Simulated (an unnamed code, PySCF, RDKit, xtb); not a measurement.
# CH4OSZn: a search for the lowest isomer

Task: start from the formula CH4OSZn, draw up candidate structures, narrow them down in stages, and characterise the one that lies lowest at 298.15 K.

The funnel: GFN2-xTB relaxations, single points with a density functional, relaxations at B3LYP-D3(BJ)/def2-SVP, harmonic vibrations, and a last energy at a higher level. All values are calculated.

7 further runs of the same task are left out: 7 set aside as unsound or not needed.

## 1. Drawing up candidates

All bonding patterns within simple valence rules are listed by program: one Lewis structure each, at most two rings and one unusual centre or charged pair. O–O, O–halogen and N–halogen bonds and N–N–N chains are not drawn. That gives 59 candidates.

c015 C[O+]1[S][ZnH-]1; c051 [CH3][Zn-]1[O][SH+]1; c072 C=[S@](O)[ZnH]; c108 O/C=[S+]\[ZnH2-]; c147 O[CH2][Zn][SH]; c151 C=[S@H](=O)[ZnH]; c160 O=[SH][CH2][ZnH]; c168 S=C[OH+][ZnH2-]; c226 SO[CH2][ZnH]; c237 [OH2+][ZnH-][CH]=S; c270 O/C=[SH]/[ZnH]; c272 [CH3][ZnH-][O+]=S; c288 [CH3][Zn-]1[OH+][S]1; c321 C=[SH][O][ZnH]; c341 OS[CH2][ZnH]; c344 [CH3][Zn][O]S; c348 [ZnH][S@@H]1CO1; c353 S[C@@H]1[OH+][ZnH-]1; c366 O/C=[SH]\[ZnH]; c426 O/C=[S+]/[ZnH2-]; c451 C1[O][ZnH-][SH+]1; c457 O[S@@H]1[CH2][Zn]1; c473 C=[O+][ZnH-][SH]; c479 O/[SH]=[CH]/[ZnH]; c494 [CH3][ZnH-][S+]=O; c523 [CH2]1S[OH+][ZnH-]1; c527 C[S@@H]1[O][Zn]1; c529 C[S][Zn][OH]; c530 [SH][Zn-]1[CH2][OH+]1; c559 [OH2+][Zn-]1[CH2][S]1; c566 [ZnH2-][S@+]1CO1; c567 [OH][Zn][CH2]S; c573 OC[S][ZnH]; c589 [CH3][Zn][S]O; c604 C#[S@H](O)[ZnH]; c608 O[C@H](S)[ZnH]; c615 O[C@@H]1[SH+][ZnH-]1; c625 S/C=[O+]/[ZnH2-]; c649 [CH2+][Zn-]([OH])[SH]; c681 C=[S+][ZnH-][OH]; and 19 more.

Candidates are built by distance geometry, with a force field where one applies, in up to four conformers (letters a to d). 6 starts with atoms placed at random are added, to find patterns that the rules miss.

## 2. Cheap relaxation of all starts

All 79 starts are relaxed the same way. One of them, c270a (enumerated, embedded by distance geometry and UFF), in full:

start.xyz

```xyz
8
c270a
C     -0.653896     0.852398    -0.574535
O     -1.966238     0.647464    -0.427402
S      0.301550     0.633867     0.726511
Zn     1.800997     0.767941     0.952573
H     -2.098473    -0.312416    -0.666371
H     -0.224696     1.144031    -1.524585
H     -0.584114     0.303534     1.729466
H     -0.421844    -2.299637     0.420397
```

On the command line:

```
$ xtb start.xyz --gfn 2 --opt
```

The program printed, shortened:

```text
* xtb version 6.7.1
[...]
          :  # basis functions                  26          :
[...]
          :  # electrons                        22          :
[...]
          :  Hamiltonian                  GFN2-xTB          :
[...]
          :  net charge                          0          :
          :  unpaired electrons                  0          :
[...]
   *** convergence criteria satisfied after 30 iterations ***
[...]
   *** GEOMETRY OPTIMIZATION CONVERGED AFTER 70 ITERATIONS ***
[...]
   *** convergence criteria satisfied after 3 iterations ***
[...]
         ::                     SUMMARY                     ::
         :::::::::::::::::::::::::::::::::::::::::::::::::::::
         :: total energy             -11.980256404922 Eh    ::
         :: gradient norm              0.000406072185 Eh/a0 ::
         :: HOMO-LUMO gap              1.250012555439 eV    ::
         ::.................................................::
         :: SCC energy               -12.077024220218 Eh    ::
         :: -> isotropic ES            0.026861011873 Eh    ::
         :: -> anisotropic ES          0.004167038236 Eh    ::
         :: -> anisotropic XC          0.006203696256 Eh    ::
         :: -> dispersion             -0.005183510778 Eh    ::
         :: repulsion energy           0.096767815296 Eh    ::
         :: add. restraining           0.000000000000 Eh    ::
         :: total charge               0.000000000000 e     ::
         :::::::::::::::::::::::::::::::::::::::::::::::::::::
[...]
        11        2.0000           -0.3267160              -8.8904 (HOMO)
        12                         -0.2807788              -7.6404 (LUMO)
[...]
          | TOTAL ENERGY              -11.980256404922 Eh   |
          | GRADIENT NORM               0.000406072185 Eh/α |
          | HOMO-LUMO GAP               1.250012555439 eV   |
           -------------------------------------------------
[...]
```

## 3. Distinct minima at GFN2-xTB

72 of the 79 relaxations converged; 18 ended on a minimum already found. 54 distinct structures remain, the lowest 22 here:

| label | start | SMILES after | spin | energy (kcal/mol) | note |
| --- | --- | --- | --- | --- | --- |
| c573a | drawn | [OH][CH2][S][ZnH] ‡ | singlet | 0.0 | bonds changed |
| c787a | drawn | [CH2]1[O][ZnH][SH]1 ‡ | singlet | 3.4 | bonds changed |
| c529a | drawn | C[S][Zn][OH] | singlet | 8.3 |  |
| c353a | drawn | [O][CH][SH].[ZnH2] ‡ | singlet | 12.2 | loosely bound |
| c573b | drawn | OC[S][ZnH] | singlet | 14.9 |  |
| c015a | drawn | [CH3][O][S][ZnH] ‡ | singlet | 15.3 |  |
| c147a | drawn | [OH][CH2][S][H][Zn] ‡ | singlet | 16.8 | bonds changed |
| c962a | drawn | CS[O][ZnH] | singlet | 18.4 |  |
| c737a | drawn | [CH3][S][O][ZnH] ‡ | singlet | 19.1 | bonds changed |
| c782a | drawn | [CH3][O][SH][Zn] ‡ | singlet | 22.9 | bonds changed |
| c530a | drawn | O[CH2][Zn][SH] | singlet | 24.8 | bonds changed |
| c871a | drawn | [OH][CH2][S][H][Zn] ‡ | singlet | 24.9 | bonds changed |
| c523a | drawn | [CH3][S][O][H][Zn] ‡ | singlet | 27.7 | bonds changed |
| c473b | drawn | [CH2][O][Zn][H][SH] ‡ | singlet | 28.4 | H-bridged |
| c559b | drawn | [OH2].[S][CH2][Zn] ‡ | singlet | 28.6 | fell apart |
| c451a | drawn | [CH2][O][Zn].[SH2] ‡ | singlet | 29.2 | loosely bound |
| c341a | drawn | [OH][S][CH2][ZnH] ‡ | singlet | 29.5 |  |
| c589a | drawn | [CH3][Zn][S]O | singlet | 30.1 |  |
| c932a | drawn | [O][CH2][Zn].[SH2] ‡ | singlet | 30.4 | fell apart |
| c681a | drawn | [CH2][S][Zn].[OH2] ‡ | singlet | 30.5 | fell apart |
| c936b | drawn | [CH2][S][Zn].[OH2] ‡ | singlet | 30.6 | fell apart |
| c932b | drawn | [O][CH2][Zn].[SH2] ‡ | singlet | 30.8 | fell apart |

‡ marks the bonded skeleton alone, with all bonds drawn single: no Lewis structure was assigned that passes a check against the bond lengths.

## 4. Second filter: single points

A choice of the minima (the low ones first, few conformers of a pattern, up to a cap) and the lowest that fell apart get a single point at r2SCAN-D4/def2-SVP on the tight-binding geometry, and one at HF/STO-3G for comparison. The lowest singlets are also tried as triplets at the same geometry (label ending in t). The first, c573a:

input.yaml

```yaml
crystal:
  periodic: [false, false, false]
  atoms:
    - {symbol: C, position_ang: [-2.575779, -0.075316, -0.374747]}
    - {symbol: O, position_ang: [-1.239912, -0.017588, 0.113025]}
    - {symbol: S, position_ang: [-3.525588, -1.123908, 0.750630]}
    - {symbol: Zn, position_ang: [-1.570185, -1.313682, 1.860163]}
    - {symbol: H, position_ang: [-0.700511, 0.535847, -0.468199]}
    - {symbol: H, position_ang: [-3.025594, 0.923292, -0.393371]}
    - {symbol: H, position_ang: [-2.604169, -0.514968, -1.377601]}
    - {symbol: H, position_ang: [-0.395522, -1.574784, 2.740373]}
basis:
  gaussian:
    orbitals: def2-SVP
hamiltonian:
  xc: r2scan
  dispersion: d4
scf:
  lower_state_search: off
```

On the command line:

```
$ dft run input.yaml --threads 2 --pin off --max-ram 4350MiB --events-out events.jsonl --progress --plain --runs-dir runs
```

The program printed, shortened:

```text
Warning: RAYON_NUM_THREADS=2 ignored (pool sized by the plan → 2); use --threads N
Functional definition: r2SCAN
  name "r2SCAN"
[...]
1096 factors; their error is unknown
[...]
mean field -62389.13165038 eV, -2292.7582992792 hartree, gradient 7.5e-6 eV, S^2 0.000000; 0 other end points of the search recorded, 0 dependent functions left out
reference -62389.13166417 eV, -2292.7582997858 hartree; 32, 32 occupied and 65, 65 virtual orbitals, 1096 factors
Total energy: -62389.17197295 eV, -2292.7597811064 hartree
Checks for a lower state left out: stability, starts, cluster_reference, orbital_swaps, neighbouring_geometries, increment
```

Wall time 2 s (2 threads of Arm Neoverse V1, shared host).

Relative energies in kcal/mol, each column from its lowest structure that stays in one piece:

```csv
label,SMILES,spin,GFN2-xTB,HF/STO-3G,r2SCAN-D4/def2-SVP
c529a,C[S][Zn][OH],singlet,8.3,0.0,0.0
c573a,[OH][CH2][S][ZnH] ‡,singlet,0.0,90.7,6.4
c787a,[CH2]1[O][ZnH][SH]1 ‡,singlet,3.4,86.7,15.7
c530a,O[CH2][Zn][SH],singlet,24.8,56.8,17.6
c573b,OC[S][ZnH],singlet,14.9,60.5,18.4
c353a,[O][CH][SH].[ZnH2] ‡,singlet,12.2,128.7,33.8
c147a,[OH][CH2][S][H][Zn] ‡,singlet,16.8,124.3,38.7
c871a,[OH][CH2][S][H][Zn] ‡,singlet,24.9,130.0,39.5
c962a,CS[O][ZnH],singlet,18.4,46.6,41.2
c341a,[OH][S][CH2][ZnH] ‡,singlet,29.5,124.0,41.6
c015a,[CH3][O][S][ZnH] ‡,singlet,15.3,72.1,41.7
c559b,[OH2].[S][CH2][Zn] ‡,singlet,28.6,132.5,42.3
c737a,[CH3][S][O][ZnH] ‡,singlet,19.1,50.8,44.6
c451a,[CH2][O][Zn].[SH2] ‡,singlet,29.2,147.5,49.4
c523a,[CH3][S][O][H][Zn] ‡,singlet,27.7,134.7,52.9
c473b,[CH2][O][Zn][H][SH] ‡,singlet,28.4,140.2,58.2
c782a,[CH3][O][SH][Zn] ‡,singlet,22.9,137.3,64.3
c529at,C[S][Zn][OH],triplet,–,–,66.1
c573at,[OH][CH2][S][ZnH] ‡,triplet,–,–,127.6
c787at,[CH2]1[O][ZnH][SH]1 ‡,triplet,–,–,135.0
```

‡ marks the bonded skeleton alone, with all bonds drawn single: no Lewis structure was assigned that passes a check against the bond lengths.

## 5. A second chance for lost patterns

Some ordinary bonding patterns rearranged or fell apart under GFN2-xTB. Their starts are relaxed at r2SCAN-D4/def2-SVP instead (label ending in r). The first, c226ar:

input.yaml

```yaml
crystal:
  periodic: [false, false, false]
  atoms:
    - {symbol: C, position_ang: [-0.829646, -0.264477, 0.137951]}
    - {symbol: O, position_ang: [-1.120351, 1.007462, 0.720888]}
    - {symbol: S, position_ang: [-0.884312, 0.791415, 2.390891]}
    - {symbol: Zn, position_ang: [-1.969812, -1.797866, 0.909820]}
    - {symbol: H, position_ang: [-2.232809, 0.463439, 2.620772]}
    - {symbol: H, position_ang: [-0.026113, -0.109327, -0.603224]}
    - {symbol: H, position_ang: [-1.720286, -0.672668, -0.342774]}
    - {symbol: H, position_ang: [-0.127925, -2.324416, 1.321445]}
basis:
  gaussian:
    orbitals: def2-SVP
hamiltonian:
  xc: {name: r2SCAN}
  dispersion: d4
relax:
  f_tol: 0.01
scf:
  lower_state_search: "off"
```

On the command line:

```
$ dft run input.yaml --threads 2 --pin off --max-ram 4350MiB --events-out events.jsonl --progress --plain --runs-dir runs
```

The program printed, shortened:

```text
Warning: RAYON_NUM_THREADS=2 ignored (pool sized by the plan → 2); use --threads N
[...]
Functional definition: r2SCAN
  name "r2SCAN"
[...]
1096 factors; their error is unknown
[...]
mean field -62382.02699854 eV, -2292.4972081397 hartree, gradient 2.1e-6 eV, S^2 0.000000; 0 other end points of the search recorded, 0 dependent functions left out
[...]
reference -62382.02701244 eV, -2292.4972086507 hartree; 32, 32 occupied and 65, 65 virtual orbitals, 1096 factors
[...]
Atom 4 at    -2.424676     0.584677     2.516478 Å, force    -0.000077    -0.000823    -0.000085 eV/Å
Atom 5 at    -0.256384    -0.004170    -0.848949 Å, force    -0.002227     0.003015     0.000668 eV/Å
Atom 6 at    -1.992688    -0.131541    -0.532188 Å, force    -0.002236    -0.003060     0.002471 eV/Å
Atom 7 at    -0.545568    -3.134858     1.761421 Å, force     0.000212    -0.001906     0.001090 eV/Å
Dipole moment:    -0.236422    -0.098086    -0.005638 e Å
Checks for a lower state left out: stability, starts, cluster_reference, orbital_swaps, neighbouring_geometries, increment
```

It took 34 s on 2 threads of Arm Neoverse V1, shared host.

Energies at r2SCAN-D4/def2-SVP after that relaxation, from the lowest structure of the screen (which was not relaxed at this level):

```
 label          SMILES     spin  energy (kcal/mol)
c226ar    SO[CH2][ZnH]  singlet               58.6
c608ar  O[C@H](S)[ZnH]  singlet               36.2
c933ar      CO[S][ZnH]  singlet               33.5
```

## 6. Relaxing the best candidates

5 candidates are relaxed at B3LYP-D3(BJ)/def2-SVP (chosen among the lowest in one piece). The first, c529a:

input.yaml

```yaml
crystal:
  periodic: [false, false, false]
  atoms:
    - {symbol: C, position_ang: [-1.484951, 0.841796, -0.626780]}
    - {symbol: O, position_ang: [0.799974, -0.401867, 1.737775]}
    - {symbol: S, position_ang: [-0.334730, -0.142361, -1.645331]}
    - {symbol: Zn, position_ang: [0.847894, -0.931671, 0.078719]}
    - {symbol: H, position_ang: [-0.948019, 1.351967, 0.167368]}
    - {symbol: H, position_ang: [-2.258101, 0.196544, -0.220192]}
    - {symbol: H, position_ang: [-1.926921, 1.568276, -1.302029]}
    - {symbol: H, position_ang: [1.318322, -0.736432, 2.465049]}
basis:
  gaussian: {orbitals: def2-SVP}
hamiltonian: {xc: {name: B3LYP}, dispersion: d3bj}
scf: {lower_state_search: "off"}
relax: {f_tol: 0.003}
```

On the command line:

```
$ dft run input.yaml --threads 2 --pin off --max-ram 4350MiB --events-out events.jsonl --progress --plain --runs-dir runs
```

The program printed, shortened:

```text
Warning: RAYON_NUM_THREADS=2 ignored (pool sized by the plan → 2); use --threads N
[...]
Functional definition: B3LYP
  name "B3LYP"
[...]
1013 factors; integrals over basis functions are off by at most 2.0e-4 eV
[...]
mean field -62393.91902973 eV, -2292.9342322253 hartree, gradient 3.8e-6 eV, S^2 0.000000; 0 other end points of the search recorded, 0 dependent functions left out
[...]
Atom 4 at    -1.411265     1.861110    -0.287508 Å, force     0.000023    -0.000034     0.000057 eV/Å
Atom 5 at    -2.323885     0.314895    -0.219440 Å, force    -0.000041    -0.000028     0.000128 eV/Å
Atom 6 at    -2.206315     1.221893    -1.748046 Å, force    -0.000267     0.000201     0.000054 eV/Å
Atom 7 at     1.417048    -1.533373     2.499011 Å, force    -0.000626     0.000031    -0.000461 eV/Å
Dipole moment:    -0.326366    -0.145470     0.121375 e Å
Checks for a lower state left out: stability, starts, cluster_reference, orbital_swaps, neighbouring_geometries, increment
```

Wall time 39 s (2 threads of Arm Neoverse V1, shared host).

Energy change by step (eV): 0.0000, -0.2179, -0.3076, -0.3908, -0.4441, -0.4630, -0.4735, -0.5005, -0.4994, -0.4989, -0.5026, -0.5061, -0.5076, -0.5074, -0.5076, -0.4935, -0.5077, -0.5077, -0.5077.

After the run. Bond lengths: C1–S3 1.846 Å, O2–Zn4 1.782 Å, S3–Zn4 2.178 Å, C1–H5 1.099 Å, C1–H6 1.099 Å, C1–H7 1.099 Å, O2–H8 0.966 Å. Angles: C1–S3–Zn4 100.5°, O2–Zn4–S3 175.8°, S3–C1–H5 112.0°, S3–C1–H6 112.1°, S3–C1–H7 106.3°, Zn4–O2–H8 114.3°, H5–C1–H6 109.6°, H5–C1–H7 108.3°, H6–C1–H7 108.2°.

## 7. The relaxed candidates

```csv
label,spin,r2SCAN-D4/def2-SVP (kcal/mol),"B3LYP-D3(BJ)/def2-SVP, relaxed (kcal/mol)",time,note
c529a,singlet,0.0,0.0,39 s,
c573a,singlet,6.4,16.6,35 s,
c530a,singlet,17.6,19.0,23 s,
c573b,singlet,18.4,22.7,32 s,
c787a,singlet,15.7,22.8,21 s,rearranged to SC[O][ZnH]
```

c529a: Bond lengths: C1–S3 1.846 Å, O2–Zn4 1.782 Å, S3–Zn4 2.178 Å, C1–H5 1.099 Å, C1–H6 1.099 Å, C1–H7 1.099 Å, O2–H8 0.966 Å. Angles: C1–S3–Zn4 100.5°, O2–Zn4–S3 175.8°, S3–C1–H5 112.0°, S3–C1–H6 112.1°, S3–C1–H7 106.3°, Zn4–O2–H8 114.3°, H5–C1–H6 109.6°, H5–C1–H7 108.3°, H6–C1–H7 108.2°.

c573a: Bond lengths: C1–O2 1.441 Å, C1–S3 1.825 Å, O2–Zn4 2.225 Å, S3–Zn4 2.254 Å, O2–H5 0.969 Å, C1–H6 1.103 Å, C1–H7 1.103 Å, Zn4–H8 1.544 Å. Some angles: C1–O2–Zn4 96.6°, O2–C1–S3 106.0°, C1–S3–Zn4 85.5°, O2–Zn4–S3 71.5°, C1–O2–H5 112.0°, Zn4–O2–H5 146.2°, O2–C1–H6 110.1°, O2–C1–H7 110.0°, S3–C1–H6 110.8°, S3–C1–H7 110.9°.

c530a: Bond lengths: C1–O2 1.421 Å, C1–Zn4 1.974 Å, S3–Zn4 2.204 Å, S3–H5 1.356 Å, C1–H6 1.110 Å, C1–H7 1.110 Å, O2–H8 0.967 Å. Angles: O2–C1–Zn4 107.8°, C1–Zn4–S3 179.4°, C1–O2–H8 108.4°, O2–C1–H6 112.3°, O2–C1–H7 112.3°, Zn4–C1–H6 109.0°, Zn4–C1–H7 109.0°, Zn4–S3–H5 92.1°, H6–C1–H7 106.4°.

c573b: Bond lengths: C1–O2 1.391 Å, C1–S3 1.865 Å, S3–Zn4 2.194 Å, O2–H5 0.967 Å, C1–H6 1.106 Å, C1–H7 1.099 Å, Zn4–H8 1.538 Å. Angles: O2–C1–S3 114.1°, C1–S3–Zn4 100.3°, C1–O2–H5 108.3°, O2–C1–H6 112.9°, O2–C1–H7 107.1°, S3–C1–H6 109.1°, S3–C1–H7 105.5°, S3–Zn4–H8 179.6°, H6–C1–H7 107.6°.

## 8. Harmonic analysis of the finalists

The lowest few in one piece go on as finalists (c573b, c787a drop out). Harmonic vibrations at B3LYP-D3(BJ)/def2-SVP test each finalist and give the zero-point energy and the thermal terms. The first, c529a:

input.yaml

```yaml
crystal:
  periodic: [false, false, false]
  atoms:
    - {symbol: C, position_ang: [-1.662780, 0.941625, -0.834514]}
    - {symbol: O, position_ang: [1.589712, -0.672606, 2.095623]}
    - {symbol: S, position_ang: [-0.155588, 0.029204, -1.386386]}
    - {symbol: Zn, position_ang: [0.766540, -0.416495, 0.535838]}
    - {symbol: H, position_ang: [-1.411265, 1.861110, -0.287508]}
    - {symbol: H, position_ang: [-2.323885, 0.314895, -0.219440]}
    - {symbol: H, position_ang: [-2.206315, 1.221893, -1.748046]}
    - {symbol: H, position_ang: [1.417048, -1.533373, 2.499011]}
basis:
  gaussian:
    orbitals: def2-SVP
phonons: {}
scf:
  lower_state_search: off
hamiltonian:
  xc: {name: B3LYP}
  dispersion: d3bj
```

On the command line:

```
$ dft run input.yaml --threads 2 --pin off --max-ram 4350MiB --events-out events.jsonl --progress --plain --runs-dir runs
```

The program printed, shortened:

```text
Warning: RAYON_NUM_THREADS=2 ignored (pool sized by the plan → 2); use --threads N
Functional definition: B3LYP
  name "B3LYP"
[...]
1011 factors; integrals over basis functions are off by at most 2.5e-4 eV
[...]
mean field -62394.44497491 eV, -2292.9535603542 hartree, gradient 5.5e-6 eV, S^2 0.000000; 0 other end points of the search recorded, 0 dependent functions left out
[...]
Atom 6 at    -2.206315     1.221893    -1.748046 Å, force    -0.000272     0.000203     0.000051 eV/Å
Atom 7 at     1.417048    -1.533373     2.499011 Å, force    -0.000624     0.000057    -0.000447 eV/Å
Dipole moment:    -0.326366    -0.145470     0.121375 e Å
Vibrations: 87.04 108.26 135.43 143.23 191.01 376.87 677.00 693.10 745.42 950.37 969.32 1335.78 1457.97 1459.19 3043.53 3142.36 3144.82 3837.83 cm⁻¹, zero-point energy 1.394731 eV
Checks for a lower state left out: stability, starts, cluster_reference, orbital_swaps, neighbouring_geometries, increment
```

Run time: 78 s. Hardware: 2 threads of Arm Neoverse V1, shared host.

## 9. c530a is a saddle point: moving off it

The lowest mode of c530a is imaginary, 32i cm⁻¹. The structure is pushed 0.25 Å along it and relaxed again.

input.yaml

```yaml
crystal:
  periodic: [false, false, false]
  atoms:
    - {symbol: C, position_ang: [-2.767238, 0.080542, 0.633930]}
    - {symbol: O, position_ang: [-3.510017, -0.850404, 1.405698]}
    - {symbol: S, position_ang: [0.769836, -1.805591, -0.547457]}
    - {symbol: Zn, position_ang: [-1.097396, -0.800526, 0.066227]}
    - {symbol: H, position_ang: [1.040646, -0.828264, -1.470223]}
    - {symbol: H, position_ang: [-3.317621, 0.425246, -0.263769]}
    - {symbol: H, position_ang: [-2.508694, 1.000606, 1.216243]}
    - {symbol: H, position_ang: [-4.329980, -0.415438, 1.697301]}
basis:
  gaussian: {orbitals: def2-SVP}
hamiltonian: {xc: {name: B3LYP}, dispersion: d3bj}
scf: {lower_state_search: off}
relax: {f_tol: 0.003}
```

On the command line:

```
$ dft run input.yaml --threads 2 --pin off --max-ram 4350MiB --events-out events.jsonl --progress --plain --runs-dir runs
```

The program printed, shortened:

```text
Warning: RAYON_NUM_THREADS=2 ignored (pool sized by the plan → 2); use --threads N
[...]
Functional definition: B3LYP
  name "B3LYP"
[...]
1012 factors; integrals over basis functions are off by at most 2.5e-4 eV
[...]
mean field -62393.63948825 eV, -2292.9239592653 hartree, gradient 2.4e-6 eV, S^2 0.000000; 0 other end points of the search recorded, 0 dependent functions left out
[...]
Atom 4 at     0.522458    -1.987771    -1.395337 Å, force     0.001076     0.000112     0.000199 eV/Å
Atom 5 at    -3.199255     0.827398    -0.036427 Å, force    -0.000505    -0.000164    -0.000136 eV/Å
Atom 6 at    -2.577877     0.827845     1.628443 Å, force    -0.000063    -0.000270     0.000950 eV/Å
Atom 7 at    -4.353024    -0.695523     1.346929 Å, force     0.000090     0.001944    -0.000055 eV/Å
Dipole moment:    -0.498206     0.258083     0.070936 e Å
Checks for a lower state left out: stability, starts, cluster_reference, orbital_swaps, neighbouring_geometries, increment
```

It took 2.4 min on 2 threads of Arm Neoverse V1, shared host.

The energy changes by -0.20 kcal/mol.

## 10. Zero-point energy and free-energy terms

At 298.15 K and 1 atm, ideal gas, rigid rotor and harmonic oscillator:

```
label               SMILES     spin  point group  lowest mode (cm⁻¹)  zero-point (kcal/mol)  G − E (kcal/mol)
c529a         C[S][Zn][OH]  singlet           C1                  87                   32.2              11.7
c573a  [OH][CH2][S][ZnH] ‡  singlet           C1                  74                   31.1              11.4
c530a       O[CH2][Zn][SH]  singlet           C1                  23                   30.8               9.7
```

Chiral structures get −RT ln 2 for their mirror image.

‡ marks the bonded skeleton alone, with all bonds drawn single: no Lewis structure was assigned that passes a check against the bond lengths.

(Part 1 of 2 ends here.)
